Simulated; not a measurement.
# Po⁶⁰⁺ in [Ar] 3d6: an all-electron calculation

An exercise on one series of results from a longer session: the logs are not shown, and one member is left open.

Method: scalar-relativistic Kohn-Sham, r2SCAN, spin-unpolarised, spherical densities, finite nucleus. Code: a radial shooting solver on a logarithmic mesh, Libxc functionals.

## The atom as given

| Item | Value |
| --- | --- |
| element | polonium (Z = 84) |
| charge | +60 |
| electrons | 24 |
| configuration | [Ar] 3d6 |
| nuclear rms radius | 5.5628 fm |

Outer shells as boxes (Hund's rule):

Po⁶⁰⁺
```
[Ar] core
3d [↑↓][↑ ][↑ ][↑ ][↑ ]
```

Set-up of the first run:

The run's settings:

```text
Z 84
configuration [Ar] 3d6
relativity scalar-relativistic
functional r2scan,r2scan
spin unpolarised
nucleus finite rms 5.5628 fm
c 137.035999084
```

Among the steps run: Self-consistent calculation.

One of the session's tables, all rows but one given; the rest of the session is left out.

It belongs to the step «Shells». Sizes of the orbitals, from the radial functions (bohr):

```
level      <r>  outermost maximum (interpolated)  90 % within  nodes
   1s  0.01554                           0.00948       0.0285      0
   2s  0.06508                            0.0551        0.101      1
   2p  0.05933                            0.0461       0.0968      0
   3s   0.1625                             0.152        0.237      2
   3p        ?                                 ?            ?      ?
   3d   0.1461                             0.123        0.224      0
```

Q: Estimate the row for 3p from the others.

**Answer.** <r>: 0.1630; outermost maximum (interpolated): 0.152; 90 % within: 0.242; nodes: 1. In the column «<r>» it is the highest.

Caveats from the session: Spin polarisation and multiplet splitting are left out.

Cost: the run behind this took 0.06 s (wall time) on one thread (processor not recorded).
